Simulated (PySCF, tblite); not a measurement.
# C₅H₁₁BOS₂: geometry, infrared bands and NMR shifts

Wanted: the infrared bands and NMR shifts of C₅H₁₁BOS₂ (`CCCO[C@H]1CSBS1`), by calculation.

Computed with tblite 0.8.0 and PySCF 2.14.0, with density-fitted response routines of our own, on a single molecule in the gas phase. Atoms are numbered from 0 throughout.

## 1. Starting geometry

20 atoms, charge 0, multiplicity 1; geometry from: force field or distance geometry start.

Bonds of the start (Å): C0–C1 1.52, C1–C2 1.53, C2–O3 1.41, O3–C4 1.41, C4–C5 1.53, C5–S6 1.82, S6–B7 1.87, B7–S8 1.87, S8–C4 1.84, C0–H9 1.12, C0–H10 1.12, C0–H11 1.11, C1–H12 1.11, C1–H13 1.12, C2–H14 1.12, C2–H15 1.11, C4–H16 1.12, C5–H17 1.11, C5–H18 1.11, B7–H19 1.18.

## 2. Optimising the geometry with GFN2-xTB

The job: settings as JSON, then the geometry in Å.

```
{"job": {"kind": "relax", "xc": "GFN2-xTB", "basis": "xTB"}, "charge": 0, "multiplicity": 1}
C     -3.366400    -0.506400     0.522200
C     -2.054900     0.172100     0.864000
C     -0.947500    -0.204800    -0.124100
O      0.240800     0.458400     0.231200
C      1.311000     0.020400    -0.573500
C      2.330300     1.159300    -0.695600
S      3.895100     0.526100    -1.381500
B      3.809700    -0.805900    -0.077600
S      2.080100    -1.492600     0.133800
H     -4.150300    -0.216200     1.272500
H     -3.719200    -0.183300    -0.485600
H     -3.267400    -1.611900     0.538700
H     -2.195900     1.271700     0.888100
H     -1.735600    -0.151300     1.890200
H     -1.278000     0.138600    -1.140400
H     -0.829300    -1.306900    -0.109100
H      0.986600    -0.215600    -1.618000
H      2.522400     1.609800     0.305100
H      1.941000     1.956700    -1.356800
H      4.422200    -0.607400     0.913300
```

Launch:

```bash
$ OMP_NUM_THREADS=1 python probes_run.py task.json out
```

One launch serves the whole session: the jobs run in the order shown.

The program printed:

```text
step      E/eV     max force
  0    -764.97727    1.626
  1    -765.17992    1.327
  2    -765.32561    0.985
  3    -765.37211    0.953
  4    -765.46676    0.843
  5    -765.54804    0.997
  6    -765.62147    1.190
  7    -765.67099    0.850
  8    -765.72773    0.840
  9    -765.79556    0.945
 10    -765.86725    0.796
 11    -765.93046    1.078
 12    -765.96668    0.697
 13    -765.99276    0.460
 14    -766.02477    0.401
 15    -766.06714    0.418
 16    -766.09245    0.418
 17    -766.11399    0.318
 18    -766.12976    0.280
 19    -766.14073    0.211
 20    -766.14600    0.153
 21    -766.14927    0.143
 22    -766.15164    0.118
 23    -766.15357    0.112
 24    -766.15537    0.104
 25    -766.15715    0.116
 26    -766.15869    0.118
 27    -766.15990    0.089
 28    -766.16093    0.093
 29    -766.16196    0.091
 30    -766.16302    0.100
 31    -766.16394    0.079
 32    -766.16461    0.057
 33    -766.16506    0.050
 34    -766.16540    0.051
 35    -766.16572    0.062
 36    -766.16604    0.053
 37    -766.16639    0.058
 38    -766.16681    0.069
 39    -766.16738    0.061
 40    -766.16813    0.078
 41    -766.16897    0.073
 42    -766.16975    0.062
 43    -766.17045    0.063
 44    -766.17122    0.071
 45    -766.17217    0.080
 46    -766.17311    0.082
 47    -766.17385    0.069
 48    -766.17446    0.057
 49    -766.17512    0.065
 50    -766.17583    0.064
 51    -766.17649    0.059
 52    -766.17699    0.045
 53    -766.17740    0.048
 54    -766.17777    0.048
 55    -766.17812    0.042
 56    -766.17840    0.043
 57    -766.17863    0.037
 58    -766.17883    0.033
 59    -766.17904    0.035
 60    -766.17927    0.044
 61    -766.17949    0.035
 62    -766.17973    0.038
 63    -766.18001    0.039
 64    -766.18031    0.041
 65    -766.18059    0.035
 66    -766.18082    0.034
 67    -766.18102    0.033
 68    -766.18126    0.042
 69    -766.18157    0.050
 70    -766.18206    0.065
 71    -766.18264    0.067
 72    -766.18329    0.060
 73    -766.18411    0.070
 74    -766.18514    0.075
 75    -766.18632    0.093
 76    -766.18734    0.089
 77    -766.18804    0.058
 78    -766.18831    0.096
 79    -766.18886    0.066
 80    -766.18924    0.049
 81    -766.18968    0.037
 82    -766.18991    0.037
 83    -766.19009    0.037
 84    -766.19029    0.041
 85    -766.19048    0.033
 86    -766.19061    0.027
 87    -766.19070    0.020
 88    -766.19076    0.020
 89    -766.19082    0.019
 90    -766.19090    0.023
 91    -766.19103    0.029
 92    -766.19120    0.028
 93    -766.19140    0.031
 94    -766.19162    0.037
 95    -766.19190    0.044
 96    -766.19226    0.054
 97    -766.19273    0.049
 98    -766.19303    0.032
 99    -766.19318    0.036
100    -766.19329    0.024
101    -766.19343    0.019
102    -766.19353    0.019
103    -766.19360    0.020
104    -766.19363    0.010
105    -766.19366    0.010
106    -766.19369    0.012
107    -766.19372    0.014
108    -766.19375    0.013
109    -766.19378    0.015
110    -766.19383    0.018
111    -766.19389    0.024
112    -766.19397    0.021
113    -766.19403    0.016
114    -766.19408    0.016
115    -766.19412    0.016
116    -766.19419    0.019
117    -766.19427    0.021
118    -766.19437    0.020
119    -766.19445    0.015
120    -766.19450    0.013
121    -766.19454    0.012
122    -766.19457    0.013
123    -766.19461    0.011
124    -766.19463    0.014
125    -766.19465    0.011
126    -766.19467    0.006
```

Relaxation path: (not every step is listed)

```
step  energy from step 0 (eV)  largest force (eV/Å)
   0                   0.0000                1.6263
   1                  -0.2027                1.3266
   2                  -0.3483                0.9852
   3                  -0.3948                0.9530
   4                  -0.4895                0.8428
   5                  -0.5708                0.9967
   6                  -0.6442                1.1896
   7                  -0.6937                0.8498
   8                  -0.7505                0.8402
  19                  -1.1635                0.2110
  30                  -1.1857                0.0996
  41                  -1.1917                0.0725
  52                  -1.1997                0.0451
  63                  -1.2027                0.0393
  74                  -1.2079                0.0750
  85                  -1.2132                0.0333
  96                  -1.2150                0.0542
 107                  -1.2165                0.0140
 118                  -1.2171                0.0201
 121                  -1.2173                0.0119
 122                  -1.2173                0.0129
 123                  -1.2173                0.0112
 124                  -1.2174                0.0139
 125                  -1.2174                0.0114
 126                  -1.2174                0.0062
```

Close pairs (by a distance rule), those that changed most:

```
  bond  before (Å)  after (Å)  change (Å)
 B7–S8       1.873      1.767      -0.106
 S6–B7       1.866      1.775      -0.091
 C4–S8       1.839      1.886      +0.048
 C0–H9       1.123      1.087      -0.037
 O3–C4       1.409      1.373      -0.036
C1–H13       1.122      1.091      -0.032
C0–H10       1.116      1.088      -0.028
C5–H17       1.114      1.091      -0.023
```

The end geometry stands in the next job.

## 3. Vibrational analysis with GFN2-xTB

The job: settings as JSON, then the geometry in Å.

```
{"job": {"kind": "ir", "xc": "GFN2-xTB", "basis": "xTB"}, "charge": 0, "multiplicity": 1}
C     -3.358740    -0.593792     0.594873
C     -2.132043     0.301188     0.708454
C     -0.962524    -0.257266    -0.091067
O      0.153429     0.601885     0.082844
C      1.289625     0.215227    -0.584374
C      2.297087     1.348954    -0.506200
S      4.009187     0.756723    -0.750425
B      3.734757    -0.886780    -0.138557
S      2.053290    -1.341818     0.157978
H     -4.179617    -0.182140     1.175817
H     -3.677889    -0.676640    -0.441569
H     -3.139288    -1.591966     0.966511
H     -2.360337     1.303197     0.341990
H     -1.825137     0.389545     1.751219
H     -1.216215    -0.318829    -1.160118
H     -0.702709    -1.265258     0.259930
H      1.075861    -0.070650    -1.627186
H      2.236460     1.806119     0.483048
H      2.090256     2.103239    -1.263636
H      4.609401    -1.630261     0.037429
```

The program printed:

```text
mode    cm-1     km/mol
  1      41.2      0.14
  2      59.1      0.08
  3      60.9      0.53
  4     116.4      0.45
  5     156.6      2.98
  6     212.5     10.24
  7     227.6      0.34
  8     263.5      0.65
  9     274.4      3.23
 10     377.9      3.21
 11     393.1      1.02
 12     476.4      1.64
 13     502.6      7.40
 14     611.4     17.45
 15     668.4     55.92
 16     734.6     11.64
 17     758.5      2.08
 18     794.5      4.39
 19     798.3     38.27
 20     888.7     11.48
 21     905.2      3.68
 22     943.6      5.74
 23     980.5    156.16
 24    1032.9     55.44
 25    1051.0     12.77
 26    1097.1      4.71
 27    1102.4      7.07
 28    1122.2    202.59
 29    1144.9      4.84
 30    1152.8      5.28
 31    1206.5     12.93
 32    1227.8      1.89
 33    1243.2     22.42
 34    1265.5      4.40
 35    1288.7     18.03
 36    1308.5     10.80
 37    1366.3      1.44
 38    1414.4      1.91
 39    1438.2      3.17
 40    1483.6      0.23
 41    1492.2      0.70
 42    1499.7      4.29
 43    1503.2      2.89
 44    2733.7     58.10
 45    2830.7     35.54
 46    2862.3     51.55
 47    2900.1     27.73
 48    2981.6      3.35
 49    2990.8     24.48
 50    3003.9     17.79
 51    3006.8      3.39
 52    3036.8     47.46
 53    3040.8     34.65
 54    3049.4     30.52
```

Which atoms move in the most intense modes:

```
cm⁻¹  km/mol                                atoms
 668    55.9                    H19 74 %, B7 21 %
 798    38.3           H19 40 %, B7 36 %, S8 12 %
 980   156.2                    H19 51 %, B7 40 %
1033    55.4  C4 20 %, O3 20 %, C2 19 %, H17 13 %
1122   202.6           O3 42 %, C4 32 %, H16 10 %
2734    58.1                             H19 92 %
2862    51.5                   H14 81 %, H15 11 %
3037    47.5                   H10 69 %, H11 20 %
```

## 4. Shielding tensors: PBE0/pcSseg-1

Settings changed since step 3:

```diff
@@ -1,2 +1,2 @@
-{"job": {"kind": "ir", "xc": "GFN2-xTB", "basis": "xTB"}, "charge": 0, "multiplicity": 1}
+{"job": {"kind": "nmr", "xc": "PBE0", "basis": "pcSseg-1"}, "charge": 0, "multiplicity": 1}
 C     -3.358740    -0.593792     0.594873
```

Level: GIAO PBE0/pcSseg-1 NMR shielding, non-relativistic, gas phase.

The program printed:

```text
coarse grid: 17672 points
cycle   1  E = -1092.8203147978  dE =  1.151e+00  |g| = 5.753e-01  |ddm| = 3.996e+00
cycle   2  E = -1092.7699620533  dE =  5.035e-02  |g| = 7.949e-01  |ddm| = 1.131e+00
cycle   3  E = -1092.8889228614  dE = -1.190e-01  |g| = 8.775e-02  |ddm| = 6.897e-01
cycle   4  E = -1092.8902502078  dE = -1.327e-03  |g| = 3.667e-02  |ddm| = 1.029e-01
cycle   5  E = -1092.8905426469  dE = -2.924e-04  |g| = 8.321e-03  |ddm| = 3.652e-02
cycle   6  E = -1092.8905568843  dE = -1.424e-05  |g| = 3.311e-03  |ddm| = 1.117e-02
cycle   7  E = -1092.8905594881  dE = -2.604e-06  |g| = 9.357e-04  |ddm| = 4.507e-03
final grid: 161040 points
cycle   8  E = -1092.9583411255  dE = -3.959e-05  |g| = 1.382e-02  |ddm| = 3.425e-02
cycle   9  E = -1092.9583064596  dE =  3.467e-05  |g| = 1.895e-02  |ddm| = 2.465e-02
cycle  10  E = -1092.9583822192  dE = -7.576e-05  |g| = 1.553e-03  |ddm| = 1.478e-02
cycle  11  E = -1092.9583827271  dE = -5.079e-07  |g| = 2.325e-04  |ddm| = 1.557e-03
cycle  12  E = -1092.9583827381  dE = -1.102e-08  |g| = 8.798e-05  |ddm| = 3.135e-04
cycle  13  E = -1092.9583827398  dE = -1.660e-09  |g| = 3.311e-05  |ddm| = 1.148e-04
cycle  14  E = -1092.9583827400  dE = -2.444e-10  |g| = 6.859e-06  |ddm| = 3.296e-05
converged SCF energy = -1092.9583827400

GIAO shielding tensors (ppm)
atom      isotropic    diamagn.    paramagn.     s11        s22        s33       span
  0 C      175.648     245.610     -69.962    168.397    169.854    188.692     20.294
  1 C      159.675     247.801     -88.125    143.920    163.272    171.834     27.913
  2 C      106.456     248.744    -142.288     68.320     90.591    160.457     92.137
  3 O      246.705     401.710    -155.005    225.510    243.566    271.038     45.528
  4 C       81.528     247.586    -166.057     22.625     91.327    130.633    108.008
  5 C      141.977     248.811    -106.834    101.356    158.549    166.028     64.672
  6 S      434.668    1056.119    -621.451    301.449    397.604    604.950    303.501
  7 B       42.582     196.815    -154.232     -5.091     19.116    113.722    118.812
  8 S      366.869    1059.284    -692.415    222.190    415.878    462.541    240.351
  9 H       30.433      26.174       4.259     25.804     27.547     37.948     12.144
 10 H       30.901      28.490       2.411     26.462     29.069     37.174     10.712
 11 H       30.848      28.746       2.102     26.177     29.410     36.958     10.781
 12 H       29.928      31.884      -1.956     24.968     30.016     34.800      9.832
 13 H       29.910      32.140      -2.230     25.156     30.261     34.313      9.157
 14 H       28.221      33.567      -5.346     24.290     28.203     32.172      7.882
 15 H       27.978      33.531      -5.553     22.646     28.881     32.408      9.762
 16 H       25.808      32.811      -7.003     23.320     25.711     28.394      5.073
 17 H       28.447      31.093      -2.646     22.926     28.852     33.562     10.636
 18 H       28.400      30.305      -1.905     22.688     27.769     34.744     12.056
 19 H       25.158      27.881      -2.723     24.683     25.325     25.466      0.783
```

Wall time 1.9 min (1 thread of Intel Xeon at 2.50GHz, shared host); peak memory 1.1 GiB.

Shifts follow as δ = σ(reference) − σ, with reference shieldings (ppm) from runs at the same level and on the same kind of geometry: 1H TMS 31.72, 13C TMS 186.9, 17O H2O 336.1, 11B BF3·OEt2 100.1, 33S CS2 504. The references are single molecules in the gas phase, so shifts against H2O, NH3 or PH3 are not on the usual liquid scales. Atoms listed in one row are averaged.

```
       atoms                                              environment  σ (ppm)  δ (ppm)  δ scaled to CDCl3
          C4                                 sp3 CH bonded to O and S     81.5    105.4               96.5
          C2                                      sp3 CH2 bonded to O    106.5     80.5               76.6
          C5                                      sp3 CH2 bonded to S    142.0     44.9               37.5
          C1                                                  sp3 CH2    159.7     27.2               24.7
          C0                                            methyl carbon    175.6     11.3                9.1
         H19  hydrogen on a boron bonded to 2 S, in a 5-membered ring    25.16     6.56                  –
         H16                  hydrogen on an sp3 CH bonded to O and S    25.81     5.91               5.68
         H15                       hydrogen on an sp3 CH2 bonded to O    27.98     3.74               3.63
         H14                       hydrogen on an sp3 CH2 bonded to O    28.22     3.50               3.40
         H18                       hydrogen on an sp3 CH2 bonded to S    28.40     3.32               3.23
         H17                       hydrogen on an sp3 CH2 bonded to S    28.45     3.27               3.19
         H13                                   hydrogen on an sp3 CH2    29.91     1.81               1.81
         H12                                   hydrogen on an sp3 CH2    29.93     1.79               1.79
H9, H10, H11                              hydrogen on a methyl carbon    30.73     0.99               1.04
          O3                                             ether oxygen    246.7     89.4                  –
          S8              sulfur bonded to C, B, in a 5-membered ring      367      137                  –
          S6              sulfur bonded to C, B, in a 5-membered ring      435       69                  –
          B7             boron bonded to 2 S, H, in a 5-membered ring     42.6     57.5                  –
```

The scaled column applies a straight-line fit of computed shieldings to shifts measured in CDCl3, with any fitted terms for Cl, Br or S neighbours (root-mean-square error 0.16 ppm for H, 1.9 ppm for C).

The run also stored atomic charges by several schemes (e):

```
atoms  Mulliken    IAO  Hirshfeld  ESP fit
   C0     -0.29  -0.42      -0.11    -0.45
   C1     -0.28  -0.25      -0.07     0.19
   C2      0.07  -0.05       0.01     0.37
   O3     -0.48  -0.37      -0.12    -0.55
   C4     -0.04   0.03       0.05     0.35
   C5     -0.25  -0.35      -0.08    -0.14
   S6     -0.12   0.11      -0.02    -0.22
   B7      0.13  -0.25       0.03     0.12
   S8     -0.13   0.06      -0.04    -0.25
```

Mayer bond orders: C0–C1 1.05, C1–C2 1.04, C2–O3 0.88, O3–C4 0.96, C4–C5 0.98, C5–S6 1.00, S6–B7 1.18, B7–S8 1.21, S8–C4 0.98.

Ring of atoms C4, C5, S6, B7, S8: NICS(0) -5.6, NICS(1) -4.0, NICS(1)zz -0.2 ppm.

## 5. Results

| quantity | value |
| --- | --- |
| strongest single infrared mode (GFN2-xTB) | 1122 cm⁻¹, 203 km/mol |
| zero-point energy (GFN2-xTB) | 98.8 kcal/mol |
| 13C shifts against TMS (PBE0/pcSseg-1) | 105.4, 80.5, 44.9, 27.2, 11.3 ppm |
| 1H shifts against TMS (PBE0/pcSseg-1, means over atoms taken as alike) | 6.56, 5.91, 3.74, 3.50, 3.32, 3.27, 1.81, 1.79, 0.99 ppm |
| 17O shifts against H2O (PBE0/pcSseg-1) | 89.4 ppm |
| 33S shifts against CS2 (PBE0/pcSseg-1) | 137, 69 ppm |
| 11B shifts against BF3·OEt2 (PBE0/pcSseg-1) | 57.5 ppm |

What this shows: Relaxing lowered the energy by 1.217 eV in 126 steps; the bonded pair that moved most is B7–S8, from 1.873 to 1.767 Å. No mode is imaginary among the 54: a minimum at this level. The strongest single mode, at 1122 cm⁻¹, moves mainly O3 and C4. GFN2-xTB is a fitted tight-binding method: band positions and strengths are rough. Its intensities can rank the bands wrongly. C4 (sp3 CH bonded to O and S) lies farthest downfield among carbon, at 105.4 ppm; deshielded by the electronegative neighbour. At PBE0/pcSseg-1: Shielding is most anisotropic at S6 (span 304 ppm, paramagnetic term -621 ppm).
